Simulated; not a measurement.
# ScBi: the cost of one run

Program: an electronic-structure code. Level of theory: reference: DFT, HSE06, plane waves, PAW. These are calculated values, not measurements.

2 further runs of the same task are left out: 2 that didn't finish.

### 1 Starting point

The structure is cubic, space group Fm-3m (No. 225). Conventional cell: a = 6.014 Å, b = 6.014 Å, c = 6.014 Å, α = 90.00°, β = 90.00°, γ = 90.00°. Sc (site symmetry m-3m) is surrounded by 6 Bi at 3.01 Å. Around Bi (site symmetry m-3m) lie 6 Sc at 3.01 Å.

Coordinates:

```cif
data_structure
_symmetry_space_group_name_H-M 'P 1'
_symmetry_Int_Tables_number 1
_cell_length_a 4.2524
_cell_length_b 4.2524
_cell_length_c 4.2524
_cell_angle_alpha 60.000
_cell_angle_beta 60.000
_cell_angle_gamma 60.000
_cell_volume 54.37
loop_
_atom_site_label
_atom_site_type_symbol
_atom_site_fract_x
_atom_site_fract_y
_atom_site_fract_z
_atom_site_occupancy
Sc1 Sc 0.00000 0.00000 0.00000 1
Bi1 Bi 0.50000 0.50000 0.50000 1
```

### 2 Reference

The input, input.yaml:

```yaml
crystal:
  lattice:
    - [0.0, 3.0069059554, 3.0069059554]
    - [3.0069059554, 0.0, 3.0069059554]
    - [3.0069059554, 3.0069059554, 0.0]
  atoms:
    - { symbol: Sc, position: [0.0, 0.0, 0.0] }
    - { symbol: Bi, position: [0.5, 0.5, 0.5] }
kpoints:
  mp_grid: { grid: [4, 4, 4] }
hamiltonian:
  xc: hse06
scf:
  occupations: { method: fermi_dirac, width: 0.02 }
  n_extra_bands: 4
output:
  forces: true
  stress: true
  eigenvalues: true
  write_density: true
  write_potential: true
  elf: true
  volumetric_format: npy
```

Started as:

```bash
> dft run input.yaml --threads 4 --pin off --max-ram 3686MiB --backend cpu --events-out ev --progress --plain --runs-dir out
```

Q: Estimate wall time and peak memory on 4 threads of Arm Neoverse N1, shared host.

About 13 s, with a peak of 0.75 GiB.
